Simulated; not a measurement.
# K2As3: one candidate structure, part 2 of 2

Aim: relax K2As3 from this start, corundum type (R-3c, No. 167), and see where it ends.

DFT PBE, scalar-relativistic, plane waves, PAW. The steps go on from the part before.

## Step 4: Full relaxation

input.yaml

```yaml
crystal:
  lattice:
    - [3.7572304471, 2.16923801, 8.4834972123]
    - [-3.7572304471, 2.16923801, 8.4834972123]
    - [0.0, -4.33847602, 8.4834972123]
  atoms:
    - { symbol: K, position: [0.3712404736, 0.3712404736, 0.3712404736] }
    - { symbol: K, position: [0.1287595264, 0.1287595264, 0.1287595264] }
    - { symbol: K, position: [0.6287595264, 0.6287595264, 0.6287595264] }
    - { symbol: K, position: [0.8712404736, 0.8712404736, 0.8712404736] }
    - { symbol: As, position: [0.4372678887, 0.0627321113, 0.25] }
    - { symbol: As, position: [0.25, 0.4372678887, 0.0627321113] }
    - { symbol: As, position: [0.0627321113, 0.25, 0.4372678887] }
    - { symbol: As, position: [0.5627321113, 0.9372678887, 0.75] }
    - { symbol: As, position: [0.75, 0.5627321113, 0.9372678887] }
    - { symbol: As, position: [0.9372678887, 0.75, 0.5627321113] }
basis:
  ecutwfc: 420
kpoints:
  mp_grid: { grid: [6, 6, 6] }
hamiltonian:
  xc: pbe
scf:
  occupations: { method: gaussian, width: 0.1 }
output:
  forces: true
  stress: true
  eigenvalues: true
relax:
  adjacent_minimum: "off"
  f_tol: 0.01
  max_steps: 80
  cell: { stress_tol: 0.05 }
```

Run with:

```sh
$ dft run input.yaml --threads 1 --pin off --max-ram 2560MiB --backend cpu --events-out ev --progress --plain --runs-dir out
```

What it wrote:

```text
Warning: RAYON_NUM_THREADS=1 ignored (pool sized by the plan → 1); use --threads N
Engine: dft, x86_64-unknown-linux-gnu
Pseudopotentials: kind: paw
Pseudopotential: K, paw, valence charge 9, recommended cutoff 420 eV (normal), K.paw
Pseudopotential: As, paw, valence charge 15, recommended cutoff 420 eV (normal), As.paw
Functional definition: PBE
  parameter kappa = 0.804
  parameter beta = 0.06672455060314922
  exchange = pbe_x(kappa = kappa, mu = beta*pi^2/3)
  correlation = pbe_c(beta = beta)
Crystal: 10 atoms, lattice volume = 414.860 Å³
Basis set: ecut = 420 eV, 8105 PW (Γ), exchange–correlation on 128×128×128 points (8 copies of the dense FFT grid, shifted against one another)
Bands: 76, of which v1, the nominal top of the filled ones, is band 63 counted from 1 (62 counted from 0)
Symmetry: 12 space group operations
Space group: R-3c (ITA 167), of the structure as read, at distance tolerance 7.5e-5 Å
k-points: 32 of 216
Non-local potential: K, projectors of the file, l = 0: 3, l = 1: 2, l = 2: 2
Non-local potential: As, projectors of the file, l = 0: 2, l = 1: 2, l = 2: 3, l = 3: 1
PAW form: soft (Blöchl's): semilocal exchange-correlation on the pseudo side does not see the compensation charge
PAW one-centre angular grid: K, 110 points (default); XC on 64 Gauss nodes
PAW one-centre angular grid: As, 590 points (default); XC on 64 Gauss nodes
Initial density: superposition of atomic densities (neutral atoms: chi_scale 0, normalization atom), corrected by the library's trained network
Initial wavefunctions: pseudopotential atomic-orbital guess
Functional: x = pbe(κ = 0.804, μ = 0.2195149727645171), c = pbe(β = 0.06672455060314922)
SCF iter   1: F=—  HF=-35289.801153 eV  |F-HF|=—  |Δ(HF+E_count)|=         —  Δρ=3.59e-3  dr2=7.52e-2  ethr=1.77e-3  ⟨swp⟩=6.6  Hψ=9494  notcnv=0  defer=25
preconditioner: auto → LDOS  [metal: Δε(μ)=0.012 eV  Ē_g=11.658 eV  σ=0.100 eV  W_gap=0.07  n_scr=90 (ndim 8)  ℏωp=13.9 eV  f_vac=0.269  D(μ)=12.32/eV (n_scr^D=96)  β→1.0]
SCF iter   2: F=—  HF=-35289.793793 eV  |F-HF|=—  |Δ(HF+E_count)|=   7.36e-3  Δρ=2.24e-3  dr2=2.10e-2  ethr=5.97e-5  ⟨swp⟩=2.1  Hψ=4089  notcnv=0  defer=172
SCF iter   3: F=—  HF=-35289.788904 eV  |F-HF|=—  |Δ(HF+E_count)|=   4.89e-3  Δρ=8.18e-4  dr2=2.82e-3  ethr=1.67e-5  ⟨swp⟩=2.0  Hψ=3325  notcnv=0  defer=172
SCF iter   4: F=—  HF=-35289.788920 eV  |F-HF|=—  |Δ(HF+E_count)|=   1.61e-5  Δρ=2.15e-4  dr2=2.57e-4  ethr=2.23e-6  ⟨swp⟩=2.0  Hψ=3199  notcnv=0  defer=172
SCF iter   5: F=—  HF=-35289.789058 eV  |F-HF|=—  |Δ(HF+E_count)|=   1.38e-4  Δρ=8.39e-5  dr2=5.01e-5  ethr=2.04e-7  ⟨swp⟩=2.0  Hψ=3204  notcnv=0  defer=172
SCF iter   6: F=—  HF=-35289.788963 eV  |F-HF|=—  |Δ(HF+E_count)|=   9.45e-5  Δρ=2.92e-5  dr2=6.06e-6  ethr=3.98e-8  ⟨swp⟩=2.0  Hψ=4310  notcnv=0  defer=172
SCF iter   7: F=—  HF=-35289.788965 eV  |F-HF|=—  |Δ(HF+E_count)|=   1.31e-6  Δρ=1.07e-5  dr2=8.50e-7  ethr=4.81e-9  ⟨swp⟩=3.0  Hψ=4494  notcnv=0  defer=172
SCF iter   8: F=-35289.788965 eV  HF=-35289.788965 eV  |F-HF|=1.42e-8  |Δ(HF+E_count)|=   2.94e-7  Δρ=3.90e-6  dr2=5.74e-8  ethr=7.94e-11  ⟨swp⟩=10.1  Hψ=12384  notcnv=0
SCF 1 converged in 8 iterations: F = -35289.788965 eV  dr2 = 5.74e-8
relax step   1: F+E_penalty+E_count = -35289.78896501 eV  Δ(F+E_penalty+E_count) = +0.000e0 eV  max|allowed force component| = 2.233e-2 eV/Å  Δτ_max = 0.0000 Å  P = +0.050 GPa  Ω = 414.860 Å³  (8 SCF iters, dr2 threshold 1.00e-7 eV, accepted)
[... from here on, the SCF cycles and remarks between the steps are left out ...]
relax step   2: F+E_penalty+E_count = -35289.79930983 eV  Δ(F+E_penalty+E_count) = -1.034e-2 eV  max|allowed force component| = 1.234e-2 eV/Å  Δτ_max = 0.0234 Å  P = +0.046 GPa  Ω = 415.879 Å³  energy of the carried Pulay correction = -4.766e-5 eV  (6 SCF iters, dr2 threshold 3.09e-7 eV, accepted)
relax step   3: F+E_penalty+E_count = -35289.84136215 eV  Δ(F+E_penalty+E_count) = -4.205e-2 eV  max|allowed force component| = 3.614e-2 eV/Å  Δτ_max = 0.1211 Å  P = +0.072 GPa  Ω = 421.453 Å³  energy of the carried Pulay correction = -3.064e-4 eV  (8 SCF iters, dr2 threshold 2.52e-7 eV, accepted)
relax step   4: F+E_penalty+E_count = -35289.86803917 eV  Δ(F+E_penalty+E_count) = -2.668e-2 eV  max|allowed force component| = 4.816e-2 eV/Å  Δτ_max = 0.1177 Å  P = +0.021 GPa  Ω = 426.557 Å³  energy of the carried Pulay correction = -5.402e-4 eV  (8 SCF iters, dr2 threshold 1.61e-7 eV, accepted)
relax step   5: F+E_penalty+E_count = -35289.87287200 eV  Δ(F+E_penalty+E_count) = -4.833e-3 eV  max|allowed force component| = 2.280e-2 eV/Å  Δτ_max = 0.0549 Å  P = -0.074 GPa  Ω = 427.059 Å³  energy of the carried Pulay correction = -5.631e-4 eV  (8 SCF iters, dr2 threshold 1.45e-7 eV, accepted)
relax step   6: F+E_penalty+E_count = -35289.87326885 eV  Δ(F+E_penalty+E_count) = -3.968e-4 eV  max|allowed force component| = 8.954e-2 eV/Å  Δτ_max = 0.0071 Å  P = -0.049 GPa  Ω = 422.074 Å³  energy of the carried Pulay correction = -3.350e-4 eV  (8 SCF iters, dr2 threshold 4.64e-8 eV, accepted)
relax step   7: F+E_penalty+E_count = -35289.87447375 eV  Δ(F+E_penalty+E_count) = -1.205e-3 eV  max|allowed force component| = 2.440e-3 eV/Å  Δτ_max = 0.0049 Å  P = +0.008 GPa  Ω = 423.120 Å³  energy of the carried Pulay correction = -3.831e-4 eV  (6 SCF iters, dr2 threshold 5.01e-7 eV, accepted)
relax step   8: F+E_penalty+E_count = -35289.88368833 eV  Δ(F+E_penalty+E_count) = -9.215e-3 eV  max|allowed force component| = 2.158e-3 eV/Å  Δτ_max = 0.0000 Å  P = +0.048 GPa  Ω = 423.120 Å³  stress off target by 1.20e-1 GPa  SCF on the basis re-selected at this cell (its energy is not comparable with the rows above)  (6 SCF iters)
relax step   9: F+E_penalty+E_count = -35289.88550735 eV  Δ(F+E_penalty+E_count) = -1.819e-3 eV  max|allowed force component| = 2.157e-3 eV/Å  Δτ_max = 0.0156 Å  P = +0.013 GPa  Ω = 424.034 Å³  energy of the carried Pulay correction = -5.353e-5 eV  (8 SCF iters, dr2 threshold 3.60e-8 eV, accepted)
relax step  10: F+E_penalty+E_count = -35289.88639096 eV  Δ(F+E_penalty+E_count) = -8.836e-4 eV  max|allowed force component| = 9.758e-3 eV/Å  Δτ_max = 0.0330 Å  P = +0.002 GPa  Ω = 424.051 Å³  energy of the carried Pulay correction = -7.427e-5 eV  (10 SCF iters, accepted)
relax step  11: F+E_penalty+E_count = -35289.88652072 eV  Δ(F+E_penalty+E_count) = -1.298e-4 eV  max|allowed force component| = 9.739e-3 eV/Å  Δτ_max = 0.0000 Å  P = +0.002 GPa  Ω = 424.051 Å³  stress off target by 9.32e-3 GPa  SCF on the basis re-selected at this cell (its energy is not comparable with the rows above)  (5 SCF iters)
basis re-selected at this cell: Δ(F+E_penalty+E_count) = -1.298e-4 eV, ΔP = +0.000 GPa vs the last step (what re-selecting the basis moved, of the pressure what is left beyond the Pulay correction that the steps carried, after the strain that the cell walked since its last selection, with what the two solves' SCF thresholds leave and, on support functions, any second-order correction that the steps lacked; it is no measure of the basis error at this ecutwfc). This SCF's stress stands 9.32e-3 GPa from its target on what of the cell is left free (relax.cell.stress_tol is 5.00e-2 GPa) and its largest allowed force component is 9.74e-3 eV/Å (relax.f_tol is 1.00e-2 eV/Å): within both
SCF converged after 5 iterations
Free energy (F): -35289.886521 eV
Harris-Foulkes:  -35289.886521 eV  (|F-HF|=7.28e-12)
Internal energy: -35289.789677 eV  (E = F + TS)
E sigma→0 (E₀):  -35289.838099 eV
Entropy (-TS):   -0.096844 eV (-9.684 meV/atom)
Fermi energy:    3.265176 eV
--- Per-component energies (eV) ---
  E_band       = -2454.529104
  E_kinetic    = 1630.922717
  E_local      = -19370.321237  (includes V_loc(G=0)·N_el)
  E_nonlocal   = -3973.471972
  E_hartree    = 9554.726751
  E_xc         = -1012.728769
  E_vxc        = -1130.116063  (∫ρ·V_xc dr)
  E_paw        = -14136.936856  (= ΣΔE_a)
  E_vpaw       = 1279.003456  (= ΣTr[D̂ρ^β])
  E_aug_tail   = 0.000029  (compensation charges beyond the density's cutoff)
  E_ewald      = -7981.980340
  E_smearing   = -0.096844  (= −TS)
  E_closure    = -0.000000  (closes the sum)
  Σ components = -35289.886521   (vs F -35289.886521, Δ=0.00e0)
--- Forces (eV/Å), atoms counted from 1 ---
  atom   1  K      0.00000000    -0.00000000     0.00888122
  atom   2  K      0.00000000     0.00000000    -0.00888122
  atom   3  K     -0.00000000     0.00000000    -0.00888122
  atom   4  K     -0.00000000    -0.00000000     0.00888122
  atom   5  As     0.00973863    -0.00000000     0.00000000
  atom   6  As    -0.00486931     0.00843390    -0.00000000
  atom   7  As    -0.00486931    -0.00843390     0.00000000
  atom   8  As    -0.00973863     0.00000000    -0.00000000
  atom   9  As     0.00486931    -0.00843390     0.00000000
  atom  10  As     0.00486931     0.00843390    -0.00000000
  max |Σ_I F_I| component: 1.73e-18 eV/Å
--- Stress (GPa, compression-positive) ---
       -0.001792      -0.000000      -0.000000
       -0.000000      -0.001792       0.000000
       -0.000000       0.000000       0.009320
  P = ⅓ Tr σ = 0.0019 GPa (0.019 kbar)
--- Band table (eV; the first three rows and the last of 32) ---
  k-point 0: bands = ["-32.1290", "-32.1290", "-32.1124", "-32.1124", "-32.1124", "-32.1124", "-32.0216", "-32.0216", "-32.0216", "-32.0216", "-31.9953", "-31.9953", "-31.9784", "-31.9784", "-31.9547", "-31.9547", "-31.9547", "-31.9547", "-31.9382", "-31.9382", "-31.9263", "-31.9263", "-31.9263", "-31.9263", "-31.9165", "-31.9165", "-31.8909", "-31.8909", "-31.8909", "-31.8909", "-27.4021", "-27.4016", "-27.3955", "-27.3952", "-11.0336", "-10.9416", "-10.9416", "-10.9354", "-10.9336", "-10.9336", "-10.9139", "-10.9106", "-10.8850", "-10.8850", "-10.8779", "-10.8779", "-9.5798", "-9.4278", "-5.5832", "-5.5832", "-5.5565", "-5.5565", "-0.3115", "-0.2222", "0.1605", "0.6909", "0.9299", "0.9299", "0.9609", "0.9609", "3.2080", "3.2080", "3.3278", "3.3278", "4.8283", "4.9824", "5.7000", "6.4319", "6.5042", "6.5042", "6.5621", "6.5621", "7.7248", "7.9091", "7.9091", "7.9213"]
[... 3 lines left out ...]
--- Relaxed structure (9 steps of the walk, 9 accepted, 2 SCFs on fresh bases) ---
  F+E_penalty+E_count = -35289.88652072 eV   max|allowed force component| = 9.739e-3 eV/Å   (the final SCF, on the basis selected at the relaxed cell)
  cell:  # Å, volume = 424.0506 Å³
    - [3.5316144492755606, 2.0389785529632167, 9.814778626318484]
    - [-3.5316144492755606, 2.0389785529632167, 9.814778626318484]
    - [6.082987855642128e-17, -4.0779571059264335, 9.814778626318484]
  atoms:
    - { symbol: K, position: [0.3572264993884048, 0.3572264993884048, 0.3572264993884048] }
    - { symbol: K, position: [0.14277350061159522, 0.14277350061159522, 0.14277350061159522] }
    - { symbol: K, position: [0.6427735006115952, 0.6427735006115952, 0.6427735006115952] }
    - { symbol: K, position: [0.857226499388405, 0.857226499388405, 0.857226499388405] }
    - { symbol: As, position: [0.4496882972654735, 0.05031170273452645, 0.24999999999999997] }
    - { symbol: As, position: [0.25, 0.44968829726547355, 0.05031170273452648] }
    - { symbol: As, position: [0.05031170273452645, 0.24999999999999997, 0.4496882972654735] }
    - { symbol: As, position: [0.5503117027345265, 0.9496882972654735, 0.75] }
    - { symbol: As, position: [0.75, 0.5503117027345263, 0.9496882972654735] }
    - { symbol: As, position: [0.9496882972654737, 0.75, 0.5503117027345265] }
```

It took 12 min on 1 thread of Intel Xeon Platinum 8259CL at 2.50GHz (Skylake/Cascade Lake), shared host; peak memory 1.2 GiB.

The steps of the relaxation:

```csv
step,E - E(step 1) (eV/cell),largest force component (eV/Å),pressure (GPa),volume (Å³)
1,0.0000,0.0223,0.05,414.86
2,-0.0103,0.0123,0.05,415.88
3,-0.0524,0.0361,0.07,421.45
4,-0.0791,0.0482,0.02,426.56
5,-0.0839,0.0228,-0.07,427.06
6,-0.0843,0.0895,-0.05,422.07
7,-0.0855,0.0024,0.01,423.12
8,-0.0947,0.0022,0.05,423.12
9,-0.0965,0.0022,0.01,424.03
10,-0.0974,0.0098,0.00,424.05
11,-0.0976,0.0097,0.00,424.05
```

Step 1 is the start. Steps 8, 11 each repeat the geometry before them on a plane-wave basis chosen anew, so the energy can jump there without any move.

Lengths and angles in the start's conventional setting:

|  | before | after | change |
| --- | --- | --- | --- |
| a (Å) | 7.514 | 7.063 | -6.0 % |
| b (Å) | 7.514 | 7.063 | -6.0 % |
| c (Å) | 25.450 | 29.444 | +15.7 % |
| volume (Å³/atom) | 41.49 | 42.41 | +2.2 % |
| shortest distance (Å) | 2.437 | 2.443 | +0.2 % |
| space group (0.01 Å) | R-3c | R-3c | same |

Forces and stress were held to the start's 12 operations: a distortion of lower symmetry was not tested.

## Step 5: Results

The summary covers parts 1 to 2. Changes of volume or cell count from the first structure of part 1.

Formation energies count from the elements, computed with the same settings in runs not shown here.

```
                          quantity                                                                        value
               cell (conventional)  a = 7.063 Å, b = 7.063 Å, c = 29.444 Å, α = 90.00°, β = 90.00°, γ = 120.00°
                       space group                                                               R-3c (No. 167)
                            volume                                                                42.41 Å³/atom
                   gap on the mesh                                                                 none (metal)
formation energy from the elements                                                               -0.189 eV/atom
```

The space group stayed R-3c, and from the first guess the volume went from 27.63 to 42.41 Å³/atom. With -0.19 eV/atom it lies under the elements, which doesn't yet make it stable against other compounds of them.
